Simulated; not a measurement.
# CH5NSSi: molecular dynamics, part 2 of 2

The plan is to follow the molecule's vibrations and see whether its bonds hold. The start is relaxed first. Runs: 166 steps of 0.25 fs at constant energy, with velocities drawn for 300 K; 120 steps of 2.5 fs under a Langevin thermostat at 400 K; 166 steps of 0.5 fs at constant energy, with velocities drawn for 1000 K. SMILES of the start: NC(=[SiH2])S.

RHF/6-31G*.

### 10 Run 3

166 steps of 0.5 fs at constant energy, with velocities drawn for 1000 K, from the relaxed start.

Contents of input.yaml:

```yaml
crystal:
  periodic: [false, false, false]
  atoms:
    - { symbol: "N", position_ang: [0.019624, 1.306833, -0.510611] }
    - { symbol: C, position_ang: [-0.07692, 0.091531, 0.172902] }
    - { symbol: Si, position_ang: [0.003551, -1.506287, -0.469278] }
    - { symbol: S, position_ang: [-0.366459, 0.28293, 1.919302] }
    - { symbol: H, position_ang: [-0.721155, 1.946069, -0.298174] }
    - { symbol: H, position_ang: [0.136594, 1.215417, -1.499245] }
    - { symbol: H, position_ang: [0.127996, -1.712679, -1.917141] }
    - { symbol: H, position_ang: [0.180505, -2.65893, 0.409226] }
    - { symbol: H, position_ang: [0.696265, 1.035126, 2.193008] }
basis:
  gaussian: { orbitals: "6-31G*" }
hamiltonian:
  xc: hf
md:
  timestep: 0.5
  n_steps: 166
  ensemble: nve
  temperature: 1000.0
  initial_velocities: maxwell_boltzmann
  seed: 241011
scf:
  lower_state_search: "off"
```

On the command line:

```console
$ dft run input.yaml --threads 1 --pin off --max-ram 2048MiB --backend cpu --events-out ev --progress --plain --runs-dir out
```

The log of the run (excerpt; [...] marks lines left out):

```text
Warning: RAYON_NUM_THREADS=1 ignored (pool sized by the plan → 1); use --threads N
[...]
Functional definition: HF
[...]
849 factors; integrals over basis functions are off by at most 5.6e-4 eV
[...]
mean field -21267.48749034 eV, -781.5657496492 hartree, gradient 7.0e-6 eV, S^2 0.000000; 0 other end points of the search recorded, 0 dependent functions left out
[...]
reference -21267.48749034 eV, -781.5657496492 hartree; 24, 24 occupied and 54, 54 virtual orbitals, 849 factors
md step     0: t =     0.00 fs  T =  1000.0 K  F+E_penalty+E_count = -21267.48749034 eV  E_kin = 0.904820 eV  conserved = -21266.58267035 eV  (22 SCF iters)
[...]
md step    20: t =    10.00 fs  T =   660.5 K  F+E_penalty+E_count = -21267.17891424 eV  E_kin = 0.597620 eV  conserved = -21266.58129396 eV  (26 SCF iters)
[...]
md step    40: t =    20.00 fs  T =   350.8 K  F+E_penalty+E_count = -21266.89808432 eV  E_kin = 0.317371 eV  conserved = -21266.58071381 eV  (25 SCF iters)
[...]
md step    60: t =    30.00 fs  T =   267.2 K  F+E_penalty+E_count = -21266.82167994 eV  E_kin = 0.241804 eV  conserved = -21266.57987632 eV  (20 SCF iters)
[...]
md step    80: t =    40.00 fs  T =   501.7 K  F+E_penalty+E_count = -21267.03454670 eV  E_kin = 0.453937 eV  conserved = -21266.58061018 eV  (24 SCF iters)
md step    81: t =    40.50 fs  T =   470.9 K  F+E_penalty+E_count = -21267.00685366 eV  E_kin = 0.426093 eV  conserved = -21266.58076075 eV  (24 SCF iters)
md step    82: t =    41.00 fs  T =   440.5 K  F+E_penalty+E_count = -21266.97938003 eV  E_kin = 0.398552 eV  conserved = -21266.58082763 eV  (24 SCF iters)
```

### 11 More of the same log: dynamics from the start

The log, continued (excerpt; [...] marks lines left out):

```text
md step    83: t =    41.50 fs  T =   409.3 K  F+E_penalty+E_count = -21266.95108837 eV  E_kin = 0.370350 eV  conserved = -21266.58073804 eV  (24 SCF iters)
[...]
md step   104: t =    52.00 fs  T =   493.5 K  F+E_penalty+E_count = -21267.02726597 eV  E_kin = 0.446491 eV  conserved = -21266.58077522 eV  (24 SCF iters)
[...]
md step   125: t =    62.50 fs  T =   738.2 K  F+E_penalty+E_count = -21267.24959435 eV  E_kin = 0.667978 eV  conserved = -21266.58161665 eV  (24 SCF iters)
[...]
md step   146: t =    73.00 fs  T =   735.9 K  F+E_penalty+E_count = -21267.24699681 eV  E_kin = 0.665836 eV  conserved = -21266.58116082 eV  (25 SCF iters)
[...]
md step   165: t =    82.50 fs  T =   588.2 K  F+E_penalty+E_count = -21267.11299916 eV  E_kin = 0.532194 eV  conserved = -21266.58080519 eV  (22 SCF iters)
[...]
Atom 0 at    -0.032297     1.187566    -0.446707 Å, force     1.377550     1.777564    -3.448049 eV/Å
Atom 1 at     0.052532     0.110948     0.218192 Å, force    -1.344823    -1.090511     3.566281 eV/Å
Atom 2 at    -0.065980    -1.605233    -0.601376 Å, force    -0.582743    -0.300317     0.652739 eV/Å
Atom 3 at    -0.380926     0.373628     1.985270 Å, force     0.043256    -1.272209    -0.646789 eV/Å
Atom 4 at    -0.243382     2.124425    -0.134506 Å, force     0.043147    -0.692040    -0.041272 eV/Å
Atom 5 at     0.288067     1.037963    -1.408977 Å, force    -0.640704     1.059022     0.739992 eV/Å
Atom 6 at     0.689009    -1.192982    -1.773319 Å, force     0.461732     0.259227    -0.953715 eV/Å
Atom 7 at     0.966789    -2.322111     0.156624 Å, force     0.341782    -0.229986     0.320406 eV/Å
Atom 8 at     0.296114     1.475806     2.202584 Å, force     0.300803     0.489250    -0.189592 eV/Å
Dipole moment:     0.245558     1.309810     0.008399 e Å
Checks for a lower state left out: stability, starts, cluster_reference, orbital_swaps, neighbouring_geometries, increment
```

Wall time 3.3 min (1 thread of an Arm CPU, shared host); peak memory 0.13 GiB.

### 12 Frames and traces

The trajectory, every 7 steps (energies from step 0):

| time (fs) | T (K) | potential energy change (meV/atom) | total energy change (meV/atom) |
| --- | --- | --- | --- |
| 0.0 | 1000 | 0.0 | 0.00 |
| 3.5 | 510 | 49.6 | 0.32 |
| 7.0 | 488 | 51.7 | 0.22 |
| 10.5 | 661 | 34.2 | 0.16 |
| 14.0 | 516 | 48.8 | 0.18 |
| 17.5 | 264 | 74.3 | 0.31 |
| 21.0 | 412 | 59.4 | 0.21 |
| 24.5 | 514 | 49.0 | 0.18 |
| 28.0 | 438 | 56.6 | 0.13 |
| 31.5 | 250 | 75.8 | 0.33 |
| 35.0 | 640 | 36.3 | 0.15 |
| 38.5 | 617 | 38.7 | 0.22 |
| 42.0 | 379 | 62.7 | 0.24 |
| 45.5 | 443 | 56.2 | 0.21 |
| 49.0 | 592 | 41.2 | 0.17 |
| 52.5 | 466 | 53.9 | 0.22 |
| 56.0 | 350 | 65.6 | 0.24 |
| 59.5 | 502 | 50.3 | 0.24 |
| 63.0 | 743 | 26.0 | 0.12 |
| 66.5 | 497 | 50.8 | 0.25 |
| 70.0 | 511 | 49.4 | 0.23 |
| 73.5 | 753 | 25.0 | 0.16 |
| 77.0 | 624 | 38.0 | 0.18 |
| 80.5 | 445 | 56.1 | 0.28 |
| 83.0 | 631 | 37.4 | 0.21 |

time (fs), T (K) and a bar:
```
      0.0       1000 ##############################
      3.5        510 ##########
      7.0        488 #########
     11.0        655 ################
     14.5        479 #########
     18.0        263 
     21.5        443 #######
     25.5        491 #########
     29.0        354 ####
     32.5        328 ###
     36.0        726 ###################
     39.5        535 ###########
     43.5        336 ###
     47.0        536 ###########
     50.5        568 ############
     54.0        393 #####
     57.5        377 #####
     61.5        688 #################
     65.0        638 ###############
     68.5        413 ######
     72.0        683 #################
     76.0        712 ##################
     79.5        431 #######
     83.0        631 ###############
```

### 13 Frames from the trajectory

Extended XYZ, with forces in eV/Å:

```xyz
9
time_fs=10.5 T=661 dE=0.3080
N    -0.001    1.340   -0.467   -0.060    0.553   -2.304
C     0.066    0.113    0.152   -1.456   -0.181    1.067
Si   -0.029   -1.505   -0.421   -0.040    0.546    0.011
S    -0.375    0.257    1.862    0.960    0.418    0.686
H    -0.811    1.891   -0.261    0.036   -0.099    0.749
H    -0.033    1.252   -1.476    0.612    0.013    0.384
H     0.048   -1.711   -1.813    0.169   -0.277   -1.508
H     0.326   -2.620    0.379    0.241   -0.707    0.738
H     0.647    1.078    2.184   -0.462   -0.266    0.175
9
time_fs=21.0 T=412 dE=0.5343
N    -0.025    1.377   -0.500    0.888   -1.347    0.743
C     0.112    0.142    0.180   -0.382    0.230   -2.530
Si   -0.052   -1.518   -0.398    0.498    0.372   -0.509
S    -0.369    0.235    1.831    0.177    0.692    2.252
H    -0.774    1.830   -0.036   -0.344    1.199   -0.926
H     0.147    1.509   -1.501   -0.559   -0.544    1.360
H     0.064   -1.775   -1.854    0.068    0.012    0.202
H     0.478   -2.561    0.479    0.002   -0.099   -0.004
H     0.515    1.124    2.371   -0.347   -0.515   -0.588
9
time_fs=31.0 T=236 dE=0.6947
N    -0.037    1.377   -0.463    2.064    0.378   -4.604
C     0.094    0.178    0.083   -1.775   -0.246    3.333
Si   -0.058   -1.524   -0.389    0.638   -1.087   -1.325
S    -0.369    0.219    1.852    0.633    0.547    0.279
H    -0.582    2.191   -0.321   -0.663   -0.364    1.443
H     0.250    1.354   -1.443   -0.229    0.326    0.817
H     0.180   -1.868   -1.879   -0.016    0.325    1.133
H     0.620   -2.500    0.548   -0.303    0.666   -0.583
H     0.502    1.155    2.323   -0.348   -0.546   -0.492
9
time_fs=41.5 T=409 dE=0.5364
N     0.026    1.393   -0.559   -1.031   -1.820    3.931
C    -0.044    0.196    0.152    1.079   -0.889   -2.927
Si   -0.057   -1.536   -0.407    0.090    0.419    0.440
S    -0.364    0.211    1.879    0.326    1.373    0.124
H    -0.498    2.056   -0.022    0.241    1.044   -1.410
H     0.268    1.485   -1.517   -0.265   -0.151   -0.059
H     0.405   -1.832   -1.764    0.077    0.228   -0.419
H     0.765   -2.310    0.551   -0.233   -0.002   -0.079
H     0.583    1.137    2.104   -0.285   -0.202    0.400
9
time_fs=52.0 T=493 dE=0.4602
N     0.043    1.347   -0.511   -0.297   -0.298   -0.995
C    -0.123    0.164    0.095    0.918    1.175    2.292
Si   -0.050   -1.540   -0.431   -1.174    0.071   -0.414
S    -0.355    0.233    1.905   -0.525    0.108   -0.577
H    -0.288    2.265   -0.300   -0.453   -0.389    1.223
H     0.134    1.282   -1.486    0.467   -0.214   -0.977
H     0.584   -1.563   -1.718    0.372   -0.068   -1.052
H     0.775   -2.179    0.540    0.512   -0.575    0.657
H     0.596    1.107    2.190    0.180    0.189   -0.157
9
time_fs=62.0 T=720 dE=0.2546
N     0.028    1.280   -0.522   -0.259   -0.489    0.244
C    -0.114    0.179    0.166    1.188   -1.347    0.311
Si   -0.056   -1.553   -0.474    0.061   -0.067   -1.076
S    -0.358    0.267    1.918   -0.982   -0.091    0.107
H    -0.267    2.121   -0.112   -0.156    1.139   -0.252
H     0.220    1.193   -1.496   -0.022    0.421   -0.041
H     0.747   -1.286   -1.792   -0.463   -0.313    0.936
H     0.828   -2.190    0.545    0.079    0.099   -0.338
H     0.605    1.112    2.160    0.553    0.647    0.111
9
time_fs=72.5 T=712 dE=0.2618
N    -0.018    1.233   -0.515    0.922   -0.711    0.045
C    -0.017    0.122    0.249   -0.282    1.167   -2.260
Si   -0.072   -1.573   -0.537    1.324   -0.557    0.124
S    -0.371    0.317    1.944   -0.523   -0.362    0.455
H    -0.251    2.120   -0.155   -0.256    0.575    0.543
H     0.362    1.291   -1.465   -0.531   -0.894    1.133
H     0.835   -1.165   -1.694   -0.423   -0.212    0.019
H     0.996   -2.222    0.368   -0.669    0.192   -0.392
H     0.538    1.232    2.112    0.437    0.804    0.333
9
time_fs=83.0 T=631 dE=0.3362
N    -0.032    1.188   -0.447    1.378    1.778   -3.448
C     0.052    0.111    0.218   -1.345   -1.091    3.566
Si   -0.066   -1.605   -0.601   -0.583   -0.300    0.653
S    -0.381    0.374    1.985    0.043   -1.272   -0.647
H    -0.243    2.124   -0.135    0.043   -0.692   -0.041
H     0.288    1.038   -1.409   -0.641    1.059    0.740
H     0.689   -1.193   -1.773    0.462    0.259   -0.954
H     0.967   -2.322    0.157    0.342   -0.230    0.320
H     0.296    1.476    2.203    0.301    0.489   -0.190
```

On run 3: The temperature starts at 1000 K and averages 530 K in the second half, where it ranges from 336 to 767 K; a mean near half the start is what vibrations about a minimum give, since they share energy equally between motion and strain. The total energy strays from its start by at most 0.36 meV/atom, 0.7 % of the mean kinetic energy, which is good for a step of 0.5 fs. The bonding pattern survives the run.

### 14 Summary of results

This closing draws on all 2 parts.

| quantity | value |
| --- | --- |
| relaxation of the start | 7 moves, 0.069 eV lower |
| run 1: length | 166 steps of 0.25 fs |
| run 1: temperature, first and last step | 300 and 142 K |
| run 1: temperature, second half | mean 137 K, from 75 to 209 K |
| run 1: potential energy, second half | +16 meV/atom from this run's first step |
| run 1: largest change of the total energy | 0.09 meV/atom |
| run 1: bonds formed or broken | 0 |
| run 2: length | 120 steps of 2.5 fs |
| run 2: temperature, first and last step | 356 and 29166 K |
| run 2: temperature, second half | mean 69431 K, from 29166 to 132458 K |
| run 2: potential energy, second half | +2868 meV/atom from this run's first step |
| run 2: bonds formed or broken | 3 |
| run 3: length | 166 steps of 0.5 fs |
| run 3: temperature, first and last step | 1000 and 631 K |
| run 3: temperature, second half | mean 530 K, from 336 to 767 K |
| run 3: potential energy, second half | +47 meV/atom from this run's first step |
| run 3: largest change of the total energy | 0.36 meV/atom |
| run 3: bonds formed or broken | 0 |

Mean temperatures of the second halves: 137 K, none that means anything (unstable run), 530 K. Bonds changed in run 2 (an artefact of the unstable or too long step). Averages from a run of 83 fs with 9 atoms are rough. The nuclei move classically, without zero-point motion, which matters most for hydrogen.
